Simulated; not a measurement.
# CrRe3: a trial structure relaxed, part 2 of 3

Aim: relax CrRe3 from this start, A15 type (Pm-3n, No. 223), and see where it ends.

DFT PBE, scalar-relativistic, plane waves, PAW.

## 3. A loose first relaxation

input.yaml reads:

```yaml
crystal:
  lattice:
    - [4.8984885112, 0.0, 0.0]
    - [0.0, 4.8984885112, 0.0]
    - [0.0, 0.0, 4.8984885112]
  atoms:
    - { symbol: Cr, position: [0.0, 0.0, 0.0] }
    - { symbol: Cr, position: [0.5, 0.5, 0.5] }
    - { symbol: Re, position: [0.0, 0.5, 0.25] }
    - { symbol: Re, position: [0.0, 0.5, 0.75] }
    - { symbol: Re, position: [0.25, 0.0, 0.5] }
    - { symbol: Re, position: [0.75, 0.0, 0.5] }
    - { symbol: Re, position: [0.5, 0.75, 0.0] }
    - { symbol: Re, position: [0.5, 0.25, 0.0] }
basis:
  ecutwfc: 420
kpoints:
  mp_grid: { grid: [4, 4, 4] }
hamiltonian:
  xc: pbe
scf:
  occupations: { method: gaussian, width: 0.1 }
  lower_state_search: "off"
output:
  forces: true
  stress: true
  eigenvalues: true
relax:
  adjacent_minimum: "off"
  f_tol: 0.04
  max_steps: 70
  cell: { stress_tol: 0.4 }
```

Command:

```sh
dft run input.yaml --threads 1 --pin off --max-ram 2560MiB --backend cpu --events-out ev --progress --plain --runs-dir out
```

What it wrote:

```text
Warning: RAYON_NUM_THREADS=1 ignored (pool sized by the plan → 1); use --threads N
Engine: dft, x86_64-unknown-linux-gnu
Pseudopotentials: kind: paw
Pseudopotential: Cr, paw, valence charge 14, recommended cutoff 420 eV (normal), Cr.paw
Pseudopotential: Re, paw, valence charge 15, recommended cutoff 420 eV (normal), Re.paw
Functional definition: PBE
  parameter kappa = 0.804
  parameter beta = 0.06672455060314922
  exchange = pbe_x(kappa = kappa, mu = beta*pi^2/3)
  correlation = pbe_c(beta = beta)
Crystal: 8 atoms, lattice volume = 117.540 Å³
Basis set: ecut = 420 eV, 2325 PW (Γ), exchange–correlation on 72×72×72 points (8 copies of the dense FFT grid, shifted against one another)
Bands: 71, of which v1, the nominal top of the filled ones, is band 59 counted from 1 (58 counted from 0)
Symmetry: 48 space group operations
Space group: Pm-3n (ITA 223), of the structure as read, at distance tolerance 4.9e-5 Å
k-points: 10 of 64
Non-local potential: Cr, projectors of the file, l = 0: 3, l = 1: 2, l = 2: 3, l = 3: 1
Non-local potential: Re, projectors of the file, l = 0: 3, l = 1: 2, l = 2: 2, l = 3: 1
PAW form: soft (Blöchl's): semilocal exchange-correlation on the pseudo side does not see the compensation charge
PAW one-centre angular grid: Cr, 590 points (default); XC on 64 Gauss nodes
PAW one-centre angular grid: Re, 590 points (default); XC on 64 Gauss nodes
Initial density: superposition of atomic densities (neutral atoms: chi_scale 0, normalization atom), corrected by the library's trained network
Initial wavefunctions: pseudopotential atomic-orbital guess
Functional: x = pbe(κ = 0.804, μ = 0.2195149727645171), c = pbe(β = 0.06672455060314922)
SCF iter   1: F=—  HF=-71962.754497 eV  |F-HF|=—  |Δ(HF+E_count)|=         —  Δρ=1.11e-2  dr2=1.16e-1  ethr=1.77e-3  ⟨swp⟩=4.3  Hψ=2216  notcnv=0
preconditioner: auto → Kerker (q_TF=auto, 2.730 Å⁻¹)  [metal: Δε(μ)=0.061 eV  Ē_g=4.727 eV  σ=0.100 eV  W_gap=0.32  n_scr=32 (ndim 8)  ℏωp=25.2 eV  f_vac=0.000  D(μ)=9.59/eV (n_scr^D=92)]
SCF iter   2: F=—  HF=-71962.736609 eV  |F-HF|=—  |Δ(HF+E_count)|=   1.79e-2  Δρ=5.51e-3  dr2=2.55e-2  ethr=9.80e-5  ⟨swp⟩=1.0  Hψ=820  notcnv=0
SCF iter   3: F=—  HF=-71962.729730 eV  |F-HF|=—  |Δ(HF+E_count)|=   6.88e-3  Δρ=8.17e-4  dr2=5.69e-4  ethr=2.16e-5  ⟨swp⟩=2.1  Hψ=929  notcnv=0
SCF iter   4: F=—  HF=-71962.729694 eV  |F-HF|=—  |Δ(HF+E_count)|=   3.65e-5  Δρ=2.12e-4  dr2=2.80e-5  ethr=4.82e-7  ⟨swp⟩=2.1  Hψ=949  notcnv=0
SCF iter   5: F=—  HF=-71962.729673 eV  |F-HF|=—  |Δ(HF+E_count)|=   2.10e-5  Δρ=2.89e-5  dr2=8.17e-7  ethr=2.37e-8  ⟨swp⟩=2.1  Hψ=821  notcnv=0
SCF iter   6: F=-71962.729673 eV  HF=-71962.729673 eV  |F-HF|=1.94e-8  |Δ(HF+E_count)|=   1.91e-8  Δρ=4.91e-6  dr2=2.63e-8  ethr=8.47e-11  ⟨swp⟩=7.7  Hψ=2663  notcnv=0
SCF 1 converged in 6 iterations: F = -71962.729673 eV  dr2 = 2.63e-8
relax step   1: F+E_penalty+E_count = -71962.72967260 eV  Δ(F+E_penalty+E_count) = +0.000e0 eV  max|allowed force component| = 1.095e-17 eV/Å  Δτ_max = 0.0000 Å  P = -6.381 GPa  Ω = 117.540 Å³  (6 SCF iters, dr2 threshold 1.00e-7 eV, accepted)
Crystal: 8 atoms, lattice volume = 110.993 Å³
Basis set: ecut = 420 eV, 2109 PW (Γ), exchange–correlation on 72×72×72 points (8 copies of the dense FFT grid, shifted against one another)
Initial density: handed on by an earlier stage of this run
Initial wavefunctions: those handed on with the density
iter 1 solved again at ethr=1.60e-4 eV; its pass at ethr=3.10e-3 eV (dr2=1.89e-1 eV) is discarded
SCF iter   1: F=—  HF=-71962.625702 eV  |F-HF|=—  |Δ(HF+E_count)|=         —  Δρ=1.10e-2  dr2=1.89e-1  ethr=1.60e-4  ⟨swp⟩=1.0  Hψ=2925  notcnv=0
preconditioner: auto → Kerker (q_TF=auto, 2.756 Å⁻¹)  [metal: Δε(μ)=0.102 eV  Ē_g=5.074 eV  σ=0.100 eV  W_gap=0.45  n_scr=32 (ndim 8)  ℏωp=25.9 eV  f_vac=0.000  D(μ)=8.60/eV (n_scr^D=92)]
SCF iter   2: F=—  HF=-71962.616650 eV  |F-HF|=—  |Δ(HF+E_count)|=   9.05e-3  Δρ=3.93e-3  dr2=2.65e-2  ethr=1.60e-4  ⟨swp⟩=1.2  Hψ=713  notcnv=0
SCF iter   3: F=—  HF=-71962.615466 eV  |F-HF|=—  |Δ(HF+E_count)|=   1.18e-3  Δρ=6.71e-4  dr2=4.30e-4  ethr=2.25e-5  ⟨swp⟩=2.0  Hψ=744  notcnv=0
SCF iter   4: F=—  HF=-71962.615423 eV  |F-HF|=—  |Δ(HF+E_count)|=   4.34e-5  Δρ=2.02e-4  dr2=4.01e-5  ethr=3.64e-7  ⟨swp⟩=2.2  Hψ=977  notcnv=0
SCF iter   5: F=—  HF=-71962.615420 eV  |F-HF|=—  |Δ(HF+E_count)|=   2.49e-6  Δρ=2.93e-5  dr2=1.18e-6  ethr=3.40e-8  ⟨swp⟩=2.0  Hψ=765  notcnv=0
SCF iter   6: F=-71962.615420 eV  HF=-71962.615420 eV  |F-HF|=2.00e-8  |Δ(HF+E_count)|=   4.32e-9  Δρ=5.43e-6  dr2=3.24e-8  ethr=6.78e-10  ⟨swp⟩=5.0  Hψ=2278  notcnv=0
SCF 2 converged in 6 iterations: F = -71962.615420 eV  dr2 = 3.24e-8
relax step   2: F+E_penalty+E_count = -71962.61542020 eV  Δ(F+E_penalty+E_count) = +1.143e-1 eV  max|allowed force component| = 2.551e-17 eV/Å  Δτ_max = 0.0000 Å  P = +13.305 GPa  Ω = 110.993 Å³  energy of the carried Pulay correction = +6.220e-3 eV  (6 SCF iters, dr2 threshold 8.00e-7 eV, rejected (line search))
Crystal: 8 atoms, lattice volume = 115.335 Å³
Basis set: ecut = 420 eV, 2301 PW (Γ), exchange–correlation on 72×72×72 points (8 copies of the dense FFT grid, shifted against one another)
iter 1 solved again at ethr=8.73e-5 eV; its pass at ethr=3.10e-3 eV (dr2=1.03e-1 eV) is discarded
SCF iter   1: F=—  HF=-71962.784404 eV  |F-HF|=—  |Δ(HF+E_count)|=         —  Δρ=7.84e-3  dr2=1.03e-1  ethr=8.73e-5  ⟨swp⟩=1.1  Hψ=2932  notcnv=0
preconditioner: auto → Kerker (q_TF=auto, 2.739 Å⁻¹)  [metal: Δε(μ)=0.034 eV  Ē_g=4.816 eV  σ=0.100 eV  W_gap=0.19  n_scr=32 (ndim 8)  ℏωp=25.4 eV  f_vac=0.000  D(μ)=9.56/eV (n_scr^D=122)]
SCF iter   2: F=—  HF=-71962.779943 eV  |F-HF|=—  |Δ(HF+E_count)|=   4.46e-3  Δρ=2.79e-3  dr2=1.44e-2  ethr=8.71e-5  ⟨swp⟩=1.0  Hψ=710  notcnv=0
SCF iter   3: F=—  HF=-71962.779317 eV  |F-HF|=—  |Δ(HF+E_count)|=   6.26e-4  Δρ=4.85e-4  dr2=3.18e-4  ethr=1.22e-5  ⟨swp⟩=1.9  Hψ=736  notcnv=0
SCF iter   4: F=—  HF=-71962.779326 eV  |F-HF|=—  |Δ(HF+E_count)|=   8.58e-6  Δρ=1.52e-4  dr2=2.40e-5  ethr=2.69e-7  ⟨swp⟩=2.0  Hψ=824  notcnv=0
SCF iter   5: F=—  HF=-71962.779293 eV  |F-HF|=—  |Δ(HF+E_count)|=   3.26e-5  Δρ=1.99e-5  dr2=5.89e-7  ethr=2.04e-8  ⟨swp⟩=2.0  Hψ=763  notcnv=0
SCF iter   6: F=—  HF=-71962.779299 eV  |F-HF|=—  |Δ(HF+E_count)|=   5.81e-6  Δρ=3.65e-6  dr2=1.54e-8  ethr=4.99e-10  ⟨swp⟩=2.0  Hψ=858  notcnv=0
SCF iter   7: F=-71962.779299 eV  HF=-71962.779299 eV  |F-HF|=1.02e-10  |Δ(HF+E_count)|=  3.78e-10  Δρ=4.85e-7  dr2=2.64e-10  ethr=4.34e-12  ⟨swp⟩=4.6  Hψ=2316  notcnv=0
SCF 3 converged in 7 iterations: F = -71962.779299 eV  dr2 = 2.64e-10
relax step   3: F+E_penalty+E_count = -71962.77929902 eV  Δ(F+E_penalty+E_count) = -4.963e-2 eV  max|allowed force component| = 3.910e-17 eV/Å  Δτ_max = 0.0000 Å  P = -0.427 GPa  Ω = 115.335 Å³  energy of the carried Pulay correction = +2.056e-3 eV  (7 SCF iters, accepted)
Crystal: 8 atoms, lattice volume = 115.180 Å³
iter 1 solved again at ethr=1.01e-7 eV; its pass at ethr=3.10e-3 eV (dr2=1.19e-4 eV) is discarded
SCF iter   1: F=—  HF=-71962.779711 eV  |F-HF|=—  |Δ(HF+E_count)|=         —  Δρ=2.75e-4  dr2=1.24e-4  ethr=1.01e-7  ⟨swp⟩=3.0  Hψ=3079  notcnv=0
preconditioner: auto → Kerker (q_TF=auto, 2.739 Å⁻¹)  [metal: Δε(μ)=0.073 eV  Ē_g=4.838 eV  σ=0.100 eV  W_gap=0.37  n_scr=32 (ndim 8)  ℏωp=25.4 eV  f_vac=0.000  D(μ)=9.41/eV (n_scr^D=92)]
SCF iter   2: F=—  HF=-71962.779646 eV  |F-HF|=—  |Δ(HF+E_count)|=   6.51e-5  Δρ=9.35e-5  dr2=1.60e-5  ethr=1.01e-7  ⟨swp⟩=1.4  Hψ=716  notcnv=0
SCF iter   3: F=—  HF=-71962.779645 eV  |F-HF|=—  |Δ(HF+E_count)|=   8.22e-7  Δρ=1.94e-5  dr2=5.57e-7  ethr=1.35e-8  ⟨swp⟩=1.4  Hψ=726  notcnv=0
iter 4 did not close the SCF: its close was put off for the readings that it lacked (scf_convergence_deferred on its scf_iter line)
SCF iter   4: F=-71962.779645 eV  HF=-71962.779645 eV  |F-HF|=3.72e-8  |Δ(HF+E_count)|=  3.49e-10  Δρ=6.85e-6  dr2=4.75e-8  ethr=4.72e-10  ⟨swp⟩=2.0  Hψ=776  notcnv=0
iter 5 did not close the SCF: its close was put off for the readings that it lacked (scf_convergence_deferred on its scf_iter line)
SCF iter   5: F=-71962.779645 eV  HF=-71962.779645 eV  |F-HF|=5.53e-10  |Δ(HF+E_count)|=   2.62e-9  Δρ=8.06e-7  dr2=8.70e-10  ethr=4.03e-11  ⟨swp⟩=2.0  Hψ=787  notcnv=0
SCF iter   6: F=-71962.779645 eV  HF=-71962.779645 eV  |F-HF|=0.00e0  |Δ(HF+E_count)|=  5.82e-11  Δρ=1.50e-7  dr2=1.66e-11  ethr=1.00e-12  ⟨swp⟩=1.0  Hψ=1578  notcnv=0
SCF 4 converged in 6 iterations: F = -71962.779645 eV  dr2 = 1.66e-11
relax step   4: F+E_penalty+E_count = -71962.77964471 eV  Δ(F+E_penalty+E_count) = -3.457e-4 eV  max|allowed force component| = 1.879e-17 eV/Å  Δτ_max = 0.0000 Å  P = +0.016 GPa  Ω = 115.180 Å³  energy of the carried Pulay correction = +2.202e-3 eV  (6 SCF iters, dr2 threshold 4.57e-7 eV, accepted)
Initial wavefunctions: pseudopotential atomic-orbital guess (no wavefunctions were taken with the density)
iter 1 solved again at ethr=6.21e-8 eV; its pass at ethr=3.10e-3 eV (dr2=7.33e-5 eV) is discarded
SCF iter   1: F=—  HF=-71962.777485 eV  |F-HF|=—  |Δ(HF+E_count)|=         —  Δρ=7.98e-5  dr2=1.03e-6  ethr=6.21e-8  ⟨swp⟩=3.2  Hψ=3896  notcnv=0
preconditioner: auto → Kerker (q_TF=auto, 2.739 Å⁻¹)  [metal: Δε(μ)=0.073 eV  Ē_g=4.838 eV  σ=0.100 eV  W_gap=0.38  n_scr=32 (ndim 8)  ℏωp=25.4 eV  f_vac=0.000  D(μ)=9.42/eV (n_scr^D=92)]
SCF iter   2: F=—  HF=-71962.777437 eV  |F-HF|=—  |Δ(HF+E_count)|=   4.76e-5  Δρ=4.15e-5  dr2=2.66e-7  ethr=8.71e-10  ⟨swp⟩=2.9  Hψ=1325  notcnv=0
iter 3 did not close the SCF: its close was put off for the readings that it lacked (scf_convergence_deferred on its scf_iter line)
SCF iter   3: F=-71962.777437 eV  HF=-71962.777437 eV  |F-HF|=5.53e-10  |Δ(HF+E_count)|=   5.72e-8  Δρ=2.16e-6  dr2=1.51e-9  ethr=2.25e-10  ⟨swp⟩=2.3  Hψ=1222  notcnv=0
iter 4 did not close the SCF: its close was put off for the readings that it lacked (scf_convergence_deferred on its scf_iter line)
SCF iter   4: F=-71962.777437 eV  HF=-71962.777437 eV  |F-HF|=5.09e-10  |Δ(HF+E_count)|=  8.44e-10  Δρ=7.08e-7  dr2=5.97e-10  ethr=1.28e-12  ⟨swp⟩=2.0  Hψ=835  notcnv=0
iter 5 did not close the SCF: its close was put off for the readings that it lacked (scf_convergence_deferred on its scf_iter line)
SCF iter   5: F=-71962.777437 eV  HF=-71962.777437 eV  |F-HF|=4.37e-11  |Δ(HF+E_count)|=  2.91e-11  Δρ=2.42e-7  dr2=1.00e-10  ethr=1.00e-12  ⟨swp⟩=1.0  Hψ=710  notcnv=0
SCF iter   6: F=-71962.777437 eV  HF=-71962.777437 eV  |F-HF|=0.00e0  |Δ(HF+E_count)|=    0.00e0  Δρ=8.78e-8  dr2=1.11e-11  ethr=1.00e-12  ⟨swp⟩=1.0  Hψ=1460  notcnv=0
SCF 5 converged in 6 iterations: F = -71962.777437 eV  dr2 = 1.11e-11
relax step   5: F+E_penalty+E_count = -71962.77743702 eV  Δ(F+E_penalty+E_count) = +2.208e-3 eV  max|allowed force component| = 1.576e-17 eV/Å  Δτ_max = 0.0000 Å  P = +0.014 GPa  Ω = 115.180 Å³  stress off target by 1.40e-2 GPa  SCF on the basis re-selected at this cell (its energy is not comparable with the rows above)  (6 SCF iters)
basis re-selected at this cell: Δ(F+E_penalty+E_count) = +2.208e-3 eV, ΔP = -0.002 GPa vs the last step (what re-selecting the basis moved, of the pressure what is left beyond the Pulay correction that the steps carried, after the strain that the cell walked since its last selection, with what the two solves' SCF thresholds leave and, on support functions, any second-order correction that the steps lacked; it is no measure of the basis error at this ecutwfc). This SCF's stress stands 1.40e-2 GPa from its target on what of the cell is left free (relax.cell.stress_tol is 4.00e-1 GPa) and its largest allowed force component is 1.58e-17 eV/Å (relax.f_tol is 4.00e-2 eV/Å): within both
SCF converged after 6 iterations
Free energy (F): -71962.777437 eV
Harris-Foulkes:  -71962.777437 eV  (|F-HF|=0.00e0)
Internal energy: -71962.730340 eV  (E = F + TS)
E sigma→0 (E₀):  -71962.753889 eV
Entropy (-TS):   -0.047097 eV (-5.887 meV/atom)
Fermi energy:    22.708438 eV
--- Per-component energies (eV) ---
  E_band       = -802.372981
  E_kinetic    = 3927.126150
  E_local      = -7223.469989  (includes V_loc(G=0)·N_el)
  E_nonlocal   = 447.584127
  E_hartree    = 2781.619026
  E_xc         = -2702.297846
  E_vxc        = -2179.553563  (∫ρ·V_xc dr)
  E_paw        = -54342.649386  (= ΣΔE_a)
  E_vpaw       = -1337.298207  (= ΣTr[D̂ρ^β])
  E_aug_tail   = 0.000300  (compensation charges beyond the density's cutoff)
  E_ewald      = -14850.642723
  E_smearing   = -0.047097  (= −TS)
  E_closure    = -0.000000  (closes the sum)
  Σ components = -71962.777437   (vs F -71962.777437, Δ=0.00e0)
--- Forces (eV/Å), atoms counted from 1 ---
  atom   1  Cr     0.00000000     0.00000000    -0.00000000
  atom   2  Cr    -0.00000000    -0.00000000     0.00000000
  atom   3  Re    -0.00000000     0.00000000    -0.00000000
  atom   4  Re     0.00000000    -0.00000000     0.00000000
  atom   5  Re    -0.00000000    -0.00000000     0.00000000
  atom   6  Re     0.00000000     0.00000000    -0.00000000
  atom   7  Re    -0.00000000     0.00000000    -0.00000000
  atom   8  Re    -0.00000000     0.00000000     0.00000000
  max |Σ_I F_I| component: 2.26e-17 eV/Å
--- Stress (GPa, compression-positive) ---
        0.014006      -0.000000      -0.000000
       -0.000000       0.014006      -0.000000
       -0.000000      -0.000000       0.014006
  P = ⅓ Tr σ = 0.0140 GPa (0.140 kbar)
--- Band table (eV; the first three rows and the last of 10) ---
  k-point 0: bands = ["-57.7965", "-57.7566", "-57.7566", "-57.5962", "-57.5962", "-57.5962", "-49.0463", "-49.0457", "-20.6190", "-20.6190", "-20.5137", "-20.5137", "-20.5137", "-20.4669", "-20.4510", "-20.4510", "-20.4510", "-19.7571", "-19.7571", "-19.7571", "-19.5094", "-19.5094", "-19.5094", "-19.4579", "-19.4579", "-19.4579", "-19.4028", "-19.4028", "-19.4028", "-18.6659", "-18.6659", "-18.6659", "12.8765", "16.0861", "16.0861", "16.9830", "16.9830", "16.9830", "17.5198", "17.6135", "18.5193", "18.5193", "18.5193", "18.8381", "18.9872", "18.9872", "18.9872", "19.8765", "19.8765", "19.8770", "19.8770", "19.8770", "20.9614", "20.9614", "21.8951", "21.8951", "21.8951", "23.0214", "23.0214", "23.0214", "23.1570", "23.1570", "23.3055", "23.3055", "23.3055", "24.4568", "24.4568", "25.3966", "25.3966", "25.3966", "25.8109"]
  k-point 1: bands = ["-57.7865", "-57.7609", "-57.7375", "-57.6215", "-57.5962", "-57.5962", "-49.0463", "-49.0459", "-20.6523", "-20.5917", "-20.5094", "-20.5094", "-20.4605", "-20.4605", "-20.4454", "-20.3838", "-20.2851", "-19.7639", "-19.7639", "-19.7412", "-19.5334", "-19.5127", "-19.5127", "-19.4938", "-19.4308", "-19.4308", "-19.4185", "-19.4130", "-19.4130", "-18.9674", "-18.6669", "-18.6669", "13.4383", "15.8204", "16.4813", "16.4825", "17.1813", "17.1813", "17.8593", "18.0628", "18.2594", "18.3418", "18.3418", "18.7542", "18.7542", "18.8854", "18.9970", "19.0660", "20.2215", "20.4331", "20.5514", "20.5514", "21.0126", "21.3400", "21.5180", "21.5180", "21.9372", "22.1523", "22.7776", "22.7776", "22.9792", "23.2180", "23.7582", "23.7582", "23.9855", "24.0003", "24.5492", "25.3584", "25.3584", "25.4173", "25.4173"]
  k-point 2: bands = ["-57.7719", "-57.7719", "-57.6815", "-57.6815", "-57.5962", "-57.5962", "-49.0461", "-49.0461", "-20.6473", "-20.6473", "-20.5061", "-20.5061", "-20.4686", "-20.4686", "-20.3487", "-20.3487", "-19.7704", "-19.7704", "-19.6805", "-19.6805", "-19.6482", "-19.6482", "-19.5095", "-19.5095", "-19.4563", "-19.4563", "-19.4279", "-19.4279", "-19.4061", "-19.4061", "-18.6679", "-18.6679", "14.8019", "14.8019", "16.2746", "16.2746", "17.5706", "17.5706", "17.7138", "17.7138", "17.8810", "17.8810", "18.9707", "18.9707", "19.2086", "19.2086", "19.4430", "19.4430", "20.5274", "20.5274", "20.6793", "20.6793", "21.0082", "21.0082", "21.4380", "21.4380", "22.2646", "22.2646", "22.3948", "22.3948", "22.7299", "22.7299", "23.5701", "23.5701", "24.1420", "24.1420", "24.2328", "24.2328", "24.9379", "24.9379", "26.0459"]
  k-point 9: bands = ["-57.6835", "-57.6835", "-57.6835", "-57.6835", "-57.6835", "-57.6835", "-49.0464", "-49.0464", "-20.4559", "-20.4559", "-20.4559", "-20.4559", "-20.4559", "-20.4559", "-19.7826", "-19.7826", "-19.6866", "-19.6866", "-19.6866", "-19.6866", "-19.6866", "-19.6866", "-19.4980", "-19.4980", "-19.4980", "-19.4980", "-19.4980", "-19.4980", "-19.4655", "-19.4655", "-19.4655", "-19.4655", "17.0917", "17.0917", "17.0917", "17.0917", "17.0917", "17.0917", "18.0707", "18.0707", "19.0811", "19.0811", "19.0811", "19.0811", "19.0811", "19.0811", "19.1814", "19.1814", "19.1814", "19.1814", "20.4705", "20.4705", "20.4705", "20.4705", "20.4705", "20.4705", "22.8401", "22.8401", "22.8401", "22.8401", "22.8401", "22.8401", "24.2674", "24.2674", "24.2674", "24.2674", "24.2674", "24.2674", "24.3425", "24.3425", "24.3425"]
--- Relaxed structure (4 steps of the walk, 3 accepted, 1 SCFs on fresh bases) ---
  F+E_penalty+E_count = -71962.77743702 eV   max|allowed force component| = 1.576e-17 eV/Å   (the final SCF, on the basis selected at the relaxed cell)
  cell:  # Å, volume = 115.1800 Å³
    - [4.865480119936211, 3.209883240645393e-34, 5.135813185032629e-34]
    - [4.49383653690355e-34, 4.865480119936211, 0.0]
    - [5.135813185032629e-34, 0.0, 4.865480119936211]
  atoms:
    - { symbol: Cr, position: [-5.2729590246075414e-36, 2.818857342645172e-36, 1.2286506465104949e-36] }
    - { symbol: Cr, position: [0.5000000000000001, 0.5000000000000001, 0.5000000000000001] }
    - { symbol: Re, position: [-1.3822319773242985e-36, 0.5000000000000001, 0.25000000000000006] }
    - { symbol: Re, position: [-4.65863370135229e-36, 0.5000000000000001, 0.75] }
    - { symbol: Re, position: [0.25000000000000006, 3.384228616703517e-35, 0.5000000000000001] }
    - { symbol: Re, position: [0.75, -2.922844702050357e-35, 0.5000000000000001] }
    - { symbol: Re, position: [0.5000000000000001, 0.75, 3.1740141701521214e-36] }
    - { symbol: Re, position: [0.5000000000000001, 0.25000000000000006, 1.535813308138131e-36] }
```

It took 16 s on 1 thread of Intel Xeon 6975P-C (Granite Rapids), shared host; peak memory 0.46 GiB.

Step by step:

```csv
step,E - E(step 1) (eV/cell),largest force component (eV/Å),pressure (GPa),volume (Å³)
1,0.0000,0.0000,-6.38,117.54
2,0.1143,0.0000,13.31,110.99
3,-0.0496,0.0000,-0.43,115.34
4,-0.0500,0.0000,0.02,115.18
5,-0.0478,0.0000,0.01,115.18
```

Step 1 is the start. Step 5 repeats the geometry before it on a plane-wave basis chosen anew for that cell, so its energy need not be comparable with the rows above. Step 2 was tried and not accepted.

|  | before | after | change |
| --- | --- | --- | --- |
| a (Å) | 4.898 | 4.865 | -0.7 % |
| b (Å) | 4.898 | 4.865 | -0.7 % |
| c (Å) | 4.898 | 4.865 | -0.7 % |
| volume (Å³/atom) | 14.69 | 14.40 | -2.0 % |
| shortest distance (Å) | 2.449 | 2.433 | -0.7 % |
| space group (0.01 Å) | Pm-3n | Pm-3n | same |

The run keeps the 48 symmetry operations of the start, so it could not have lowered the symmetry.

(Continued in part 3 of 3.)
